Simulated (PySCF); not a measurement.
**FeCl₂: relaxation and vibrations of the triplet**

Where does triplet FeCl₂ go from a linear start, is the end point a minimum, and what are its modes, charges and moments?

Method: PBE0, basis Fe def2-TZVP, Cl def2-TZVP, no relativity, density fitting; program: PySCF 2.14.0.

## Step 1: The system as given

3 atoms, charge 0, spin multiplicity 3.

Bond lengths: Fe1–Cl2 2.150 Å, Fe1–Cl3 2.150 Å. Angles: Cl2–Fe1–Cl3 180.0°.

```xyz
3
charge 0 multiplicity 3
Fe    0.0000    0.0000    0.0000
Cl    0.0000    0.0000    2.1500
Cl    0.0000    0.0000   -2.1500
```

## Step 2: Finding the electronic state

The steps below are one call of a driver around PySCF. For each, scf.py gives the equivalent set-up of the SCF; relaxations use the driver's own optimiser. After this first run the driver tries any further starts and a stability analysis.

Contents of scf.py:

```python
from pyscf import gto, scf, dft
mol = gto.M(atom='''
Fe     0.000000     0.000000     0.000000
Cl     0.000000     0.000000     2.150000
Cl     0.000000     0.000000    -2.150000''',
    basis={'Fe': 'def2-TZVP', 'Cl': 'def2-TZVP'},
    charge=0, spin=2)
mf = dft.UKS(mol, xc='PBE0')
mf.grids.atom_grid = (50, 194)
aux = {'Fe': 'def2-universal-JKFIT', 'Cl': 'def2-universal-JKFIT'}
mf = mf.density_fit(auxbasis=aux)
mf.conv_tol = 1e-08
mf.diis_space = 10
mf.max_cycle = 60
mf.init_guess = 'minao'
mf.verbose = 4
mf.kernel()
```

The run is started by

```sh
> OMP_NUM_THREADS=4 python axn.py task.json out
```

What it wrote, shortened:

```text
[... the frontier levels of the middle cycles are left out ...]
init E= -2182.60052193693
[... the frontier-level lines of each cycle are left out ...]
cycle= 1 E= -2170.41245990273  delta_E= 12.2  |g|= 4.71  |ddm|= 12.1
cycle= 2 E= -2114.35373138288  delta_E= 56.1  |g|= 13.5  |ddm|= 15.4
cycle= 3 E= -2155.69895560813  delta_E= -41.3  |g|= 9.87  |ddm|= 6.42
cycle= 4 E= -2162.64133495252  delta_E= -6.94  |g|= 8.63  |ddm|= 1.46
cycle= 5 E= -2170.63026890171  delta_E= -7.99  |g|= 6.83  |ddm|= 2.33
cycle= 6 E= -2172.137025969  delta_E= -1.51  |g|= 6.26  |ddm|= 0.38
cycle= 7 E= -2175.50324252348  delta_E= -3.37  |g|= 5.36  |ddm|=  1.6
cycle= 8 E= -2176.89292324175  delta_E= -1.39  |g|= 4.82  |ddm|= 0.369
cycle= 9 E= -2176.91806751466  delta_E= -0.0251  |g|= 4.82  |ddm|= 0.262
cycle= 10 E= -2176.9328638246  delta_E= -0.0148  |g|= 4.82  |ddm|= 0.181
cycle= 11 E= -2176.97168996618  delta_E= -0.0388  |g|= 4.81  |ddm|= 0.0864
cycle= 12 E= -2161.37278103125  delta_E= 15.6  |g|= 6.05  |ddm|= 14.2
cycle= 13 E= -2177.87049653294  delta_E= -16.5  |g|= 4.18  |ddm|= 14.2
cycle= 14 E= -2177.05264558907  delta_E= 0.818  |g|= 4.04  |ddm|= 1.43
[... 28 cycles left out ...]
cycle= 43 E= -2183.65946595778  delta_E= -5.04e-07  |g|= 7.43e-05  |ddm|= 0.00338
cycle= 44 E= -2183.65946685111  delta_E= -8.93e-07  |g|= 6.85e-05  |ddm|= 0.00633
cycle= 45 E= -2183.6594682324  delta_E= -1.38e-06  |g|= 6.72e-05  |ddm|= 0.011
cycle= 46 E= -2183.6594685787  delta_E= -3.46e-07  |g|= 6e-05  |ddm|= 0.00307
cycle= 47 E= -2183.65947042401  delta_E= -1.85e-06  |g|= 0.000106  |ddm|= 0.0207
cycle= 48 E= -2183.65947041566  delta_E= 8.35e-09  |g|= 0.000102  |ddm|= 0.000129
cycle= 49 E= -2183.65947105726  delta_E= -6.42e-07  |g|= 0.000193  |ddm|= 0.0121
cycle= 50 E= -2183.65947142945  delta_E= -3.72e-07  |g|= 0.000442  |ddm|= 0.0171
cycle= 51 E= -2183.65947143864  delta_E= -9.19e-09  |g|= 0.000436  |ddm|= 0.000959
cycle= 52 E= -2183.65947144125  delta_E= -2.62e-09  |g|= 0.000367  |ddm|= 0.00303
cycle= 53 E= -2183.65947144339  delta_E= -2.14e-09  |g|= 0.00033  |ddm|= 0.000825
cycle= 54 E= -2183.65947143443  delta_E= 8.96e-09  |g|= 0.00028  |ddm|= 0.00157
cycle= 55 E= -2183.65947119208  delta_E= 2.42e-07  |g|= 8.28e-05  |ddm|= 0.0102
cycle= 56 E= -2183.65947119654  delta_E= -4.46e-09  |g|= 4.61e-05  |ddm|= 0.000323
Extra cycle  E= -2183.65947120713  delta_E= -1.06e-08  |g|= 6.35e-05  |ddm|= 0.000158
converged SCF energy = -2183.65947120713  <S^2> = 2.0967418  2S+1 = 3.0638158
```

This step, with its further starts and checks, took 75 s on 4 threads of Arm Neoverse V1, shared host.

Energies from each starting density:

```csv
start,energy (Eh)
the minimal-basis guess,-2183.659471
a thermally smeared density,-2183.670470
a smeared PBE density,-2183.652757
```

The first run landed in a state that is too high. Following the other starts and the instabilities gains 76.3 kJ/mol (-2183.68852 Eh), and the work goes on from there.

## Step 3: Relaxing the triplet from the linear start

The program finds D∞h symmetry in the start, which this walk keeps. The walk stops when the largest gradient is under 0.0003 Eh/bohr and the energy has settled too.

scf.py: that of step 2 with these lines changed.

```diff
@@ -15 +14,0 @@
-mf.init_guess = 'minao'
```

Energy and gradient, step by step:

```csv
step,energy (Eh),change (kJ/mol),largest symmetric gradient (Eh/bohr)
0,-2183.688521,0.00,0.00963
1,-2183.689059,-1.41,0.00363
2,-2183.689141,-1.63,0.00027
3,-2183.689142,-1.63,0.00001
```

The walk took 9.4 s.

Positions (Å) and forces (eV/Å) along the way:

```
step 0
Fe   0.000   0.000   0.000   0.000   0.000   0.000
Cl   0.000   0.000   2.150   0.000   0.000  -0.495
Cl   0.000   0.000  -2.150   0.000   0.000   0.495
step 1
Fe   0.000   0.000   0.000   0.000   0.000   0.000
Cl   0.000   0.000   2.129   0.000   0.000  -0.186
Cl   0.000   0.000  -2.129   0.000   0.000   0.186
step 2
Fe   0.000   0.000   0.000   0.000   0.000   0.000
Cl   0.000   0.000   2.116   0.000   0.000   0.014
Cl   0.000   0.000  -2.116   0.000   0.000  -0.014
step 3
Fe   0.000   0.000   0.000   0.000   0.000   0.000
Cl   0.000   0.000   2.117   0.000   0.000   0.000
Cl   0.000   0.000  -2.117   0.000   0.000   0.000
```

End point (D∞h, 3 steps, 1.6 kJ/mol gained): Fe–Cl 2.117 Å (×2); Cl–Fe–Cl 180.0°.

## Step 4: Frequencies

The point is checked on the finer grid, and tightened if its gradient asks for it. The Hessian and the dipole derivatives come from central differences of analytic gradients, with steps of 0.02 bohr.

scf.py: that of step 3 with these lines changed.

```diff
@@ -4,2 +4,2 @@
-Cl     0.000000     0.000000     2.150000
-Cl     0.000000     0.000000    -2.150000''',
+Cl     0.000000     0.000000     2.116722
+Cl     0.000000     0.000000    -2.116722''',
@@ -9 +9 @@
-mf.grids.atom_grid = (50, 194)
+mf.grids.atom_grid = (75, 302)
@@ -12 +12 @@
-mf.conv_tol = 1e-08
+mf.conv_tol = 1e-10
```

The driver hands on the density of the step before, so the log starts near convergence.

SCF at the final geometry:

```text
init E= -2183.68904872455
[... the frontier-level lines of each cycle are left out ...]
cycle= 1 E= -2183.68904872456  delta_E= -1.5e-11  |g|= 1.45e-06  |ddm|= 4.05e-06
Extra cycle  E= -2183.68904872458  delta_E= -1.09e-11  |g|= 2.22e-06  |ddm|= 4.13e-06
converged SCF energy = -2183.68904872458  <S^2> = 3.0072113  2S+1 = 3.6095491
```

The whole step took 32 s.

Geometry: D∞h; Fe–Cl 2.117 Å (×2); Cl–Fe–Cl 180.0°.

Modes, for the most abundant isotopes:

```tsv
ω (cm⁻¹)	IR (km/mol)
86	16.4
86	16.4
353	0.0
501	174
```

Every mode is real; the point is a minimum.

The SCF density has lower symmetry than the nuclear frame, so the modes carry no labels; pairs that should be degenerate can split.

Constants and moments:

```yaml
Dipole_moment: 0.00 D
Highest_occupied_level: -8.76 eV
Lowest_empty_level: -4.94 eV
Rotational_constants: 0.0538 cm⁻¹
Zero-point_energy: 6.1 kJ/mol
Principal_polarisabilities: 32.4, 32.4, 78.4 bohr³
Atomisation_energy_without_zero-point_energy: 680 kJ/mol
Principal_traceless_quadrupole_moments_about_the_centre_of_mass: -10.57, 5.29, 5.29 D Å
Entropy_at_298.15_K_and_1_bar_electronic_part_spin_only: 288.3 J/(mol K)
Heat_capacity_Cp_at_298.15_K: 57.3 J/(mol K)
Enthalpy_at_298.15_K_above_0_K: 14.20 kJ/mol
Rotational_symmetry_number: 2
Spin_squared_⟨S²⟩: 3.007
```

Charges (e) and bond orders:

| atom | Mulliken | Löwdin | polar tensor | spin (Mulliken) | Mayer order to Fe1 |
| --- | --- | --- | --- | --- | --- |
| Fe1 | 0.76 | -0.04 | 1.27 | 1.85 | – |
| Cl2,3 | -0.38 | 0.02 | -0.63 | 0.08 | 1.05 |

Outer orbital energies (eV). α occupied: -11.78, -11.09, -10.07, -9.95, -9.56, -9.56, -8.76, -8.76; empty: -4.94, -0.24, 1.33, 1.33. β occupied: -12.24, -10.10, -9.64, -9.64, -9.32, -9.32, -8.93, -8.85; empty: -3.11, -3.11, -2.83, -0.59.

Mulliken populations on Fe1: s 6.45, p 12.32, d 6.47, f 0.00.

## Step 5: Summary of results

```
                                          quantity                                value
                                           minimum        broken-symmetry (Ms = 1), D∞h
                                          geometry  Fe–Cl 2.117 Å (×2); Cl–Fe–Cl 180.0°
                                wavenumbers (cm⁻¹)                     86, 86, 353, 501
                                     dipole moment                               0.00 D
highest occupied, lowest empty level (either spin)                      -8.76, -4.94 eV
                        polar-tensor charge of Fe1                              +1.27 e
                                 zero-point energy                           6.1 kJ/mol
                               entropy at 298.15 K                      288.3 J/(mol K)
         atomisation energy (no zero-point energy)                           680 kJ/mol
                                              ⟨S²⟩                                3.007
```

The linear start keeps its D∞h symmetry and ends in a minimum. The determinant is spin-contaminated (⟨S²⟩ = 3.01 against 2.00), so it is no pure spin state. The strongest infrared band lies at 501 cm⁻¹ (stretch). Fe1 has a polar-tensor charge of +1.3 e (a dipole derivative, not a static charge), yet symmetry cancels the bond dipoles. The first SCF alone would have been 76 kJ/mol too high. Other starts or spin states, not run here, may lie lower. The determinant is spin-contaminated (⟨S²⟩ = 3.01, pure value 2.00). The SCF density has lower symmetry than the nuclear frame. One determinant may miss the lowest occupation of an open d or f shell.

The search up to here took 1.9 min.
